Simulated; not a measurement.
# Ir2Au: a trial structure relaxed

Where does Ir2Au go from the start given, fluorite type (Fm-3m, No. 225)?

Method: DFT PBE, scalar-relativistic, plane waves, PAW.

## (1) The system as given

It takes space group Fm-3m (No. 225, cubic). The conventional cell has a = 5.616 Å, b = 5.616 Å, c = 5.616 Å, α = 90.00°, β = 90.00°, γ = 90.00°. Around Ir (site symmetry -43m) lie 4 Au at 2.43 Å. Au (site symmetry m-3m) is surrounded by 8 Ir at 2.43 Å.

Structure file:

```
CELL_PARAMETERS angstrom
0.00000 2.80820 2.80820
2.80820 0.00000 2.80820
2.80820 2.80820 0.00000
ATOMIC_POSITIONS crystal
Ir 0.25000 0.25000 0.25000
Ir 0.75000 0.75000 0.75000
Au 0.00000 0.00000 0.00000
```

## (2) A first look at the start

input.yaml reads:

```yaml
crystal:
  lattice:
    - [0.0, 2.8082015746, 2.8082015746]
    - [2.8082015746, 0.0, 2.8082015746]
    - [2.8082015746, 2.8082015746, 0.0]
  atoms:
    - { symbol: Ir, position: [0.25, 0.25, 0.25] }
    - { symbol: Ir, position: [0.75, 0.75, 0.75] }
    - { symbol: Au, position: [0.0, 0.0, 0.0] }
basis:
  ecutwfc: 420
kpoints:
  mp_grid: { grid: [6, 6, 6] }
hamiltonian:
  xc: pbe
scf:
  occupations: { method: gaussian, width: 0.1 }
  lower_state_search: "off"
output:
  forces: true
  stress: true
  eigenvalues: true
```

On the command line:

```
> dft run input.yaml --threads 1 --pin off --max-ram 2560MiB --backend cpu --events-out ev --progress --plain --runs-dir out
```

The program printed, shortened:

```text
[...]
SCF converged after 6 iterations
Free energy (F): -37014.552170 eV
[...]
E sigma→0 (E₀):  -37014.541867 eV
Entropy (-TS):   -0.020606 eV (-6.869 meV/atom)
Fermi energy:    24.531518 eV
[...]
--- Forces (eV/Å), atoms counted from 1 ---
  atom   1  Ir    -0.00000000     0.00000000     0.00000000
  atom   2  Ir    -0.00000000    -0.00000000    -0.00000000
  atom   3  Au    -0.00000000     0.00000000     0.00000000
[...]
--- Stress (GPa, compression-positive) ---
       74.329505       0.000000       0.000000
        0.000000      74.329505      -0.000000
        0.000000       0.000000      74.329505
  P = ⅓ Tr σ = 74.3295 GPa (743.295 kbar)
--- Band table (eV; the first three rows and the last of 16) ---
[...]
```

It took 2.8 s on 1 thread of Arm Neoverse N1, shared host; peak memory 0.3 GiB.

From the probe: pressure 74.3 GPa, largest force 0.00 eV/Å, gap on this mesh none (metal). With stress or forces this large, a rough relaxation on a coarse mesh goes ahead of the careful one.

## (3) Rough relaxation on the coarse mesh

input.yaml: that of step 2 with these lines changed.

```diff
@@ -22 +22,6 @@
   eigenvalues: true
+relax:
+  adjacent_minimum: "off"
+  f_tol: 0.04
+  max_steps: 70
+  cell: { stress_tol: 0.4 }
```

On the command line:

```
> dft run input.yaml --threads 1 --pin off --max-ram 2560MiB --backend cpu --events-out ev --progress --plain --runs-dir out
```

The program printed:

```text
Warning: RAYON_NUM_THREADS=1 ignored (pool sized by the plan → 1); use --threads N
Engine: dft, aarch64-unknown-linux-gnu
Pseudopotentials: kind: paw
Pseudopotential: Ir, paw, valence charge 17, recommended cutoff 420 eV (normal), Ir.paw
Pseudopotential: Au, paw, valence charge 19, recommended cutoff 420 eV (normal), Au.paw
Functional definition: PBE
  parameter kappa = 0.804
  parameter beta = 0.06672455060314922
  exchange = pbe_x(kappa = kappa, mu = beta*pi^2/3)
  correlation = pbe_c(beta = beta)
Crystal: 3 atoms, lattice volume = 44.291 Å³
Basis set: ecut = 420 eV, 893 PW (Γ), exchange–correlation on 54×54×54 points (8 copies of the dense FFT grid, shifted against one another)
Bands: 32, of which v1, the nominal top of the filled ones, is band 27 counted from 1 (26 counted from 0)
Symmetry: 48 space group operations
Space group: Fm-3m (ITA 225), of the structure as read, at distance tolerance 3.5e-5 Å
k-points: 16 of 216
Non-local potential: Ir, projectors of the file, l = 0: 3, l = 1: 2, l = 2: 2, l = 3: 1
Non-local potential: Au, projectors of the file, l = 0: 3, l = 1: 2, l = 2: 2, l = 3: 1
PAW form: soft (Blöchl's): semilocal exchange-correlation on the pseudo side does not see the compensation charge
PAW one-centre angular grid: Ir, 590 points (default); XC on 64 Gauss nodes
PAW one-centre angular grid: Au, 590 points (default); XC on 64 Gauss nodes
Initial density: superposition of atomic densities (neutral atoms: chi_scale 0, normalization atom), corrected by the library's trained network
Initial wavefunctions: pseudopotential atomic-orbital guess
Functional: x = pbe(κ = 0.804, μ = 0.2195149727645171), c = pbe(β = 0.06672455060314922)
SCF iter   1: F=—  HF=-37014.553827 eV  |F-HF|=—  |Δ(HF+E_count)|=         —  Δρ=9.84e-3  dr2=1.54e-2  ethr=1.77e-3  ⟨swp⟩=6.2  Hψ=1940  notcnv=0
preconditioner: auto → Kerker (q_TF=auto, 2.811 Å⁻¹)  [metal: Δε(μ)=0.080 eV  Ē_g=9.159 eV  σ=0.100 eV  W_gap=0.39  n_scr=14 (ndim 8)  ℏωp=30.0 eV  f_vac=0.010  D(μ)=3.96/eV (n_scr^D=58)]
SCF iter   2: F=—  HF=-37014.552408 eV  |F-HF|=—  |Δ(HF+E_count)|=   1.42e-3  Δρ=5.27e-3  dr2=4.70e-3  ethr=2.90e-5  ⟨swp⟩=2.0  Hψ=751  notcnv=0
SCF iter   3: F=—  HF=-37014.552168 eV  |F-HF|=—  |Δ(HF+E_count)|=   2.40e-4  Δρ=4.95e-4  dr2=1.11e-4  ethr=8.87e-6  ⟨swp⟩=2.0  Hψ=696  notcnv=0
SCF iter   4: F=—  HF=-37014.552175 eV  |F-HF|=—  |Δ(HF+E_count)|=   7.48e-6  Δρ=1.61e-4  dr2=1.98e-5  ethr=2.09e-7  ⟨swp⟩=2.1  Hψ=704  notcnv=0
SCF iter   5: F=—  HF=-37014.552169 eV  |F-HF|=—  |Δ(HF+E_count)|=   6.32e-6  Δρ=6.76e-5  dr2=2.66e-6  ethr=3.74e-8  ⟨swp⟩=2.0  Hψ=672  notcnv=0
SCF iter   6: F=-37014.552170 eV  HF=-37014.552170 eV  |F-HF|=6.25e-9  |Δ(HF+E_count)|=   6.37e-7  Δρ=1.43e-5  dr2=8.48e-8  ethr=1.89e-10  ⟨swp⟩=6.4  Hψ=2431  notcnv=0
SCF 1 converged in 6 iterations: F = -37014.552170 eV  dr2 = 8.48e-8
relax step   1: F+E_penalty+E_count = -37014.55216980 eV  Δ(F+E_penalty+E_count) = +0.000e0 eV  max|allowed force component| = 3.701e-17 eV/Å  Δτ_max = 0.0000 Å  P = +74.330 GPa  Ω = 44.291 Å³  (6 SCF iters, dr2 threshold 1.00e-7 eV, accepted)
Crystal: 3 atoms, lattice volume = 51.089 Å³
Basis set: ecut = 420 eV, 965 PW (Γ), exchange–correlation on 54×54×54 points (8 copies of the dense FFT grid, shifted against one another)
Initial density: handed on by an earlier stage of this run
Initial wavefunctions: those handed on with the density
iter 1 solved again at ethr=7.99e-4 eV; its pass at ethr=3.10e-3 eV (dr2=4.23e-1 eV) is discarded
SCF iter   1: F=—  HF=-37016.431524 eV  |F-HF|=—  |Δ(HF+E_count)|=         —  Δρ=2.18e-2  dr2=4.27e-1  ethr=7.99e-4  ⟨swp⟩=1.0  Hψ=2583  notcnv=0
preconditioner: auto → LDOS  [metal: Δε(μ)=0.053 eV  Ē_g=8.023 eV  σ=0.100 eV  W_gap=0.29  n_scr=14 (ndim 8)  ℏωp=28.0 eV  f_vac=0.020  D(μ)=5.03/eV (n_scr^D=58)  β→1.0]
SCF iter   2: F=—  HF=-37016.360566 eV  |F-HF|=—  |Δ(HF+E_count)|=   7.10e-2  Δρ=1.05e-2  dr2=1.05e-1  ethr=7.99e-4  ⟨swp⟩=2.0  Hψ=585  notcnv=0
SCF iter   3: F=—  HF=-37016.339113 eV  |F-HF|=—  |Δ(HF+E_count)|=   2.15e-2  Δρ=1.81e-3  dr2=1.46e-3  ethr=1.99e-4  ⟨swp⟩=2.1  Hψ=715  notcnv=0  defer=8
SCF iter   4: F=—  HF=-37016.338807 eV  |F-HF|=—  |Δ(HF+E_count)|=   3.06e-4  Δρ=7.11e-4  dr2=2.37e-4  ethr=2.75e-6  ⟨swp⟩=2.0  Hψ=893  notcnv=0  defer=8
SCF iter   5: F=—  HF=-37016.338734 eV  |F-HF|=—  |Δ(HF+E_count)|=   7.34e-5  Δρ=1.07e-4  dr2=3.54e-6  ethr=4.48e-7  ⟨swp⟩=2.0  Hψ=787  notcnv=0  defer=8
SCF iter   6: F=-37016.338734 eV  HF=-37016.338734 eV  |F-HF|=1.09e-7  |Δ(HF+E_count)|=   8.24e-8  Δρ=1.91e-5  dr2=1.17e-7  ethr=5.66e-10  ⟨swp⟩=8.1  Hψ=2251  notcnv=0
SCF 2 converged in 6 iterations: F = -37016.338734 eV  dr2 = 1.17e-7
relax step   2: F+E_penalty+E_count = -37016.33873392 eV  Δ(F+E_penalty+E_count) = -1.787e0 eV  max|allowed force component| = 3.176e-16 eV/Å  Δτ_max = 0.0000 Å  P = +17.283 GPa  Ω = 51.089 Å³  energy of the carried Pulay correction = -3.979e-3 eV  (6 SCF iters, dr2 threshold 3.00e-7 eV, accepted)
Crystal: 3 atoms, lattice volume = 53.577 Å³
Basis set: ecut = 420 eV, 1037 PW (Γ), exchange–correlation on 54×54×54 points (8 copies of the dense FFT grid, shifted against one another)
iter 1 solved again at ethr=9.91e-5 eV; its pass at ethr=3.10e-3 eV (dr2=5.25e-2 eV) is discarded
SCF iter   1: F=—  HF=-37016.517813 eV  |F-HF|=—  |Δ(HF+E_count)|=         —  Δρ=7.47e-3  dr2=5.31e-2  ethr=9.91e-5  ⟨swp⟩=1.0  Hψ=2310  notcnv=0
preconditioner: auto → LDOS  [insulator: Δε(μ)=0.153 eV  Ē_g=7.544 eV  σ=0.100 eV  W_gap=0.64  n_scr=14 (ndim 8)  ℏωp=27.3 eV  f_vac=0.025  D(μ)=4.40/eV (n_scr^D=58)  ε∞_Penn≈14.1  β→1.0]
SCF iter   2: F=—  HF=-37016.508474 eV  |F-HF|=—  |Δ(HF+E_count)|=   9.34e-3  Δρ=3.37e-3  dr2=1.08e-2  ethr=9.91e-5  ⟨swp⟩=1.2  Hψ=515  notcnv=0
SCF iter   3: F=—  HF=-37016.506769 eV  |F-HF|=—  |Δ(HF+E_count)|=   1.70e-3  Δρ=1.36e-3  dr2=8.86e-4  ethr=2.03e-5  ⟨swp⟩=2.0  Hψ=670  notcnv=0
SCF iter   4: F=—  HF=-37016.506511 eV  |F-HF|=—  |Δ(HF+E_count)|=   2.59e-4  Δρ=2.32e-4  dr2=2.51e-5  ethr=1.67e-6  ⟨swp⟩=2.0  Hψ=813  notcnv=0
SCF iter   5: F=—  HF=-37016.506488 eV  |F-HF|=—  |Δ(HF+E_count)|=   2.23e-5  Δρ=3.83e-5  dr2=7.26e-7  ethr=4.73e-8  ⟨swp⟩=2.1  Hψ=759  notcnv=0
SCF iter   6: F=-37016.506488 eV  HF=-37016.506488 eV  |F-HF|=2.88e-9  |Δ(HF+E_count)|=   3.79e-8  Δρ=5.81e-6  dr2=1.07e-8  ethr=5.66e-10  ⟨swp⟩=5.4  Hψ=1953  notcnv=0
SCF 3 converged in 6 iterations: F = -37016.506488 eV  dr2 = 1.07e-8
relax step   3: F+E_penalty+E_count = -37016.50648840 eV  Δ(F+E_penalty+E_count) = -1.678e-1 eV  max|allowed force component| = 2.883e-16 eV/Å  Δτ_max = 0.0000 Å  P = +5.041 GPa  Ω = 53.577 Å³  energy of the carried Pulay correction = -5.298e-3 eV  (6 SCF iters, dr2 threshold 3.00e-7 eV, accepted)
Crystal: 3 atoms, lattice volume = 54.923 Å³
Basis set: ecut = 420 eV, 1067 PW (Γ), exchange–correlation on 54×54×54 points (8 copies of the dense FFT grid, shifted against one another)
iter 1 solved again at ethr=2.81e-5 eV; its pass at ethr=3.10e-3 eV (dr2=1.49e-2 eV) is discarded
SCF iter   1: F=—  HF=-37016.528168 eV  |F-HF|=—  |Δ(HF+E_count)|=         —  Δρ=3.94e-3  dr2=1.51e-2  ethr=2.81e-5  ⟨swp⟩=1.0  Hψ=2241  notcnv=0
preconditioner: auto → LDOS  [insulator: Δε(μ)=0.156 eV  Ē_g=7.324 eV  σ=0.100 eV  W_gap=0.66  n_scr=14 (ndim 8)  ℏωp=27.0 eV  f_vac=0.025  D(μ)=4.41/eV (n_scr^D=58)  ε∞_Penn≈14.6  β→1.0]
SCF iter   2: F=—  HF=-37016.525543 eV  |F-HF|=—  |Δ(HF+E_count)|=   2.63e-3  Δρ=1.77e-3  dr2=3.02e-3  ethr=2.81e-5  ⟨swp⟩=1.2  Hψ=515  notcnv=0
SCF iter   3: F=—  HF=-37016.525095 eV  |F-HF|=—  |Δ(HF+E_count)|=   4.48e-4  Δρ=8.25e-4  dr2=3.36e-4  ethr=5.70e-6  ⟨swp⟩=2.0  Hψ=678  notcnv=0
SCF iter   4: F=—  HF=-37016.524995 eV  |F-HF|=—  |Δ(HF+E_count)|=   9.93e-5  Δρ=1.22e-4  dr2=6.92e-6  ethr=6.34e-7  ⟨swp⟩=2.1  Hψ=798  notcnv=0
SCF iter   5: F=—  HF=-37016.524969 eV  |F-HF|=—  |Δ(HF+E_count)|=   2.60e-5  Δρ=1.95e-5  dr2=1.97e-7  ethr=5.66e-10  ⟨swp⟩=4.0  Hψ=2418  notcnv=0
SCF iter   6: F=-37016.524969 eV  HF=-37016.524969 eV  |F-HF|=1.03e-9  |Δ(HF+E_count)|=   5.06e-9  Δρ=3.08e-6  dr2=2.78e-9  ethr=3.71e-10  ⟨swp⟩=2.6  Hψ=1821  notcnv=0
SCF 4 converged in 6 iterations: F = -37016.524969 eV  dr2 = 2.78e-9
relax step   4: F+E_penalty+E_count = -37016.52496945 eV  Δ(F+E_penalty+E_count) = -1.848e-2 eV  max|allowed force component| = 2.683e-16 eV/Å  Δτ_max = 0.0000 Å  P = -0.352 GPa  Ω = 54.923 Å³  energy of the carried Pulay correction = -5.985e-3 eV  (6 SCF iters, dr2 threshold 3.00e-7 eV, accepted)
Basis set: ecut = 420 eV, 1067 PW (Γ), exchange–correlation on 60×60×60 points (8 copies of the dense FFT grid, shifted against one another)
Initial wavefunctions: pseudopotential atomic-orbital guess (no wavefunctions were taken with the density)
iter 1 solved again at ethr=2.34e-7 eV; its pass at ethr=3.10e-3 eV (dr2=1.24e-4 eV) is discarded
SCF iter   1: F=—  HF=-37016.523400 eV  |F-HF|=—  |Δ(HF+E_count)|=         —  Δρ=2.12e-3  dr2=8.15e-5  ethr=2.34e-7  ⟨swp⟩=3.5  Hψ=3067  notcnv=0
preconditioner: auto → LDOS  [insulator: Δε(μ)=0.150 eV  Ē_g=7.305 eV  σ=0.100 eV  W_gap=0.63  n_scr=14 (ndim 8)  ℏωp=27.0 eV  f_vac=0.024  D(μ)=4.36/eV (n_scr^D=58)  ε∞_Penn≈14.6  β→1.0]
SCF iter   2: F=—  HF=-37016.533762 eV  |F-HF|=—  |Δ(HF+E_count)|=   1.04e-2  Δρ=1.63e-4  dr2=1.99e-5  ethr=1.54e-7  ⟨swp⟩=2.4  Hψ=746  notcnv=0
SCF iter   3: F=—  HF=-37016.533731 eV  |F-HF|=—  |Δ(HF+E_count)|=   3.02e-5  Δρ=5.91e-5  dr2=1.36e-6  ethr=3.76e-8  ⟨swp⟩=2.0  Hψ=746  notcnv=0
SCF iter   4: F=—  HF=-37016.533737 eV  |F-HF|=—  |Δ(HF+E_count)|=   6.08e-6  Δρ=2.17e-5  dr2=3.27e-7  ethr=2.56e-9  ⟨swp⟩=2.0  Hψ=875  notcnv=0
SCF iter   5: F=—  HF=-37016.533737 eV  |F-HF|=—  |Δ(HF+E_count)|=   4.33e-8  Δρ=8.44e-6  dr2=5.67e-8  ethr=6.18e-10  ⟨swp⟩=2.1  Hψ=695  notcnv=0
SCF iter   6: F=—  HF=-37016.533737 eV  |F-HF|=—  |Δ(HF+E_count)|=   7.89e-9  Δρ=2.14e-6  dr2=4.32e-9  ethr=1.07e-10  ⟨swp⟩=2.0  Hψ=632  notcnv=0
SCF iter   7: F=-37016.533737 eV  HF=-37016.533737 eV  |F-HF|=1.16e-10  |Δ(HF+E_count)|=  7.42e-10  Δρ=4.57e-7  dr2=1.43e-10  ethr=3.62e-12  ⟨swp⟩=4.4  Hψ=1573  notcnv=0
SCF 5 converged in 7 iterations: F = -37016.533737 eV  dr2 = 1.43e-10
relax step   5: F+E_penalty+E_count = -37016.53373743 eV  Δ(F+E_penalty+E_count) = -8.768e-3 eV  max|allowed force component| = 2.776e-16 eV/Å  Δτ_max = 0.0000 Å  P = -0.019 GPa  Ω = 54.923 Å³  stress off target by 1.95e-2 GPa  SCF on the basis re-selected at this cell (its energy is not comparable with the rows above)  (7 SCF iters)
basis re-selected at this cell: Δ(F+E_penalty+E_count) = -8.768e-3 eV, ΔP = +0.333 GPa vs the last step (what re-selecting the basis moved, of the pressure what is left beyond the Pulay correction that the steps carried, after the strain that the cell walked since its last selection, with what the two solves' SCF thresholds leave and, on support functions, any second-order correction that the steps lacked; it is no measure of the basis error at this ecutwfc). The dense FFT grid was sized anew with the basis: this SCF ran on 30×30×30 points, the steps before it on 27×27×27, so part of this shift can come from that change (see relax.cell in the input reference). This SCF's stress stands 1.95e-2 GPa from its target on what of the cell is left free (relax.cell.stress_tol is 4.00e-1 GPa) and its largest allowed force component is 2.78e-16 eV/Å (relax.f_tol is 4.00e-2 eV/Å): within both
SCF converged after 7 iterations
Free energy (F): -37016.533737 eV
Harris-Foulkes:  -37016.533737 eV  (|F-HF|=1.16e-10)
Internal energy: -37016.511882 eV  (E = F + TS)
E sigma→0 (E₀):  -37016.522809 eV
Entropy (-TS):   -0.021856 eV (-7.285 meV/atom)
Fermi energy:    18.490540 eV
--- Per-component energies (eV) ---
  E_band       = -636.177347
  E_kinetic    = 1846.584197
  E_local      = -5080.824792  (includes V_loc(G=0)·N_el)
  E_nonlocal   = 218.713209
  E_hartree    = 2036.867982
  E_xc         = -761.109154
  E_vxc        = -871.556697  (∫ρ·V_xc dr)
  E_paw        = -28151.915699  (= ΣΔE_a)
  E_vpaw       = -822.830935  (= ΣTr[D̂ρ^β])
  E_aug_tail   = 0.001580  (compensation charges beyond the density's cutoff)
  E_ewald      = -7124.829205
  E_smearing   = -0.021856  (= −TS)
  E_closure    = 0.000000  (closes the sum)
  Σ components = -37016.533737   (vs F -37016.533737, Δ=0.00e0)
--- Forces (eV/Å), atoms counted from 1 ---
  atom   1  Ir     0.00000000     0.00000000     0.00000000
  atom   2  Ir    -0.00000000    -0.00000000    -0.00000000
  atom   3  Au    -0.00000000     0.00000000     0.00000000
  max |Σ_I F_I| component: 8.33e-17 eV/Å
--- Stress (GPa, compression-positive) ---
       -0.019479      -0.000000      -0.000000
       -0.000000      -0.019479       0.000000
       -0.000000       0.000000      -0.019479
  P = ⅓ Tr σ = -0.0195 GPa (-0.195 kbar)
--- Band table (eV; the first three rows and the last of 16) ---
  k-point 0: bands = ["-87.9534", "-73.3017", "-73.2876", "-39.3644", "-39.3644", "-39.3644", "-30.2360", "-30.2360", "-30.2360", "-30.1208", "-30.1208", "-30.1208", "9.4944", "12.2198", "12.2198", "12.8260", "12.8260", "12.8260", "14.6315", "14.6315", "14.6315", "16.8430", "16.8430", "18.6564", "18.6564", "18.6564", "19.3489", "19.3489", "25.4999", "26.2781", "26.9501", "26.9501"]
  k-point 1: bands = ["-87.9534", "-73.3007", "-73.2886", "-39.3647", "-39.3647", "-39.3643", "-30.2281", "-30.2281", "-30.2269", "-30.1312", "-30.1284", "-30.1284", "9.9100", "12.3722", "12.3722", "12.6410", "12.7455", "12.7455", "14.7520", "14.8578", "14.8578", "16.8228", "16.8228", "18.0543", "18.3305", "18.3305", "19.1304", "19.1304", "23.5140", "25.8740", "26.6500", "26.6500"]
  k-point 2: bands = ["-87.9534", "-73.2982", "-73.2911", "-39.3651", "-39.3651", "-39.3641", "-30.2070", "-30.2070", "-30.2056", "-30.1553", "-30.1491", "-30.1491", "10.9486", "12.4794", "12.5902", "12.5902", "12.7478", "12.7478", "14.6141", "15.3577", "15.3577", "16.7488", "16.7488", "17.1499", "17.6737", "17.6737", "18.6252", "18.6252", "20.5243", "26.3195", "26.3195", "26.3295"]
  k-point 15: bands = ["-87.9533", "-73.2959", "-73.2935", "-39.3665", "-39.3654", "-39.3632", "-30.2572", "-30.2428", "-30.2080", "-30.1464", "-30.1125", "-30.1065", "11.7308", "12.0971", "12.3848", "12.6193", "13.0302", "13.6755", "14.2160", "15.3502", "15.8141", "16.5698", "16.9486", "17.6397", "17.7222", "18.3378", "18.6735", "19.1518", "19.5465", "20.3916", "20.5395", "27.0889"]
--- Relaxed structure (4 steps of the walk, 4 accepted, 1 SCFs on fresh bases) ---
  F+E_penalty+E_count = -37016.53373743 eV   max|allowed force component| = 2.776e-16 eV/Å   (the final SCF, on the basis selected at the relaxed cell)
  cell:  # Å, volume = 54.9233 Å³
    - [1.7324264912890987e-33, 3.0170013460386023, 3.0170013460386023]
    - [3.0170013460386023, 1.630519050421991e-33, 3.0170013460386023]
    - [3.0170013460386023, 3.0170013460386023, 4.076297626316472e-34]
  atoms:
    - { symbol: Ir, position: [0.25, 0.25, 0.25] }
    - { symbol: Ir, position: [0.75, 0.75, 0.75] }
    - { symbol: Au, position: [-2.7665109944898303e-33, 3.147523913894498e-33, 7.145182904210663e-34] }
```

It took 13 s on 1 thread of Arm Neoverse N1, shared host; peak memory 0.33 GiB.

Relaxation path:

| step | energy from step 1 (eV/cell) | largest force component (eV/Å) | pressure (GPa) | volume (Å³) |
| --- | --- | --- | --- | --- |
| 1 | 0.0000 | 0.0000 | 74.33 | 44.29 |
| 2 | -1.7866 | 0.0000 | 17.28 | 51.09 |
| 3 | -1.9543 | 0.0000 | 5.04 | 53.58 |
| 4 | -1.9728 | 0.0000 | -0.35 | 54.92 |
| 5 | -1.9816 | 0.0000 | -0.02 | 54.92 |

Step 1 is the start. Step 5 repeats the geometry before it on a plane-wave basis chosen anew for that cell, so its energy need not be comparable with the rows above.

Lengths and angles in the start's conventional setting:

|  | before | after | change |
| --- | --- | --- | --- |
| a (Å) | 5.616 | 6.034 | +7.4 % |
| b (Å) | 5.616 | 6.034 | +7.4 % |
| c (Å) | 5.616 | 6.034 | +7.4 % |
| volume (Å³/atom) | 14.76 | 18.31 | +24.0 % |
| shortest distance (Å) | 2.432 | 2.613 | +7.4 % |
| space group (0.01 Å) | Fm-3m | Fm-3m | same |

The run keeps the 48 symmetry operations of the start, so it could not have lowered the symmetry.

(Continued in part 2 of 3.)
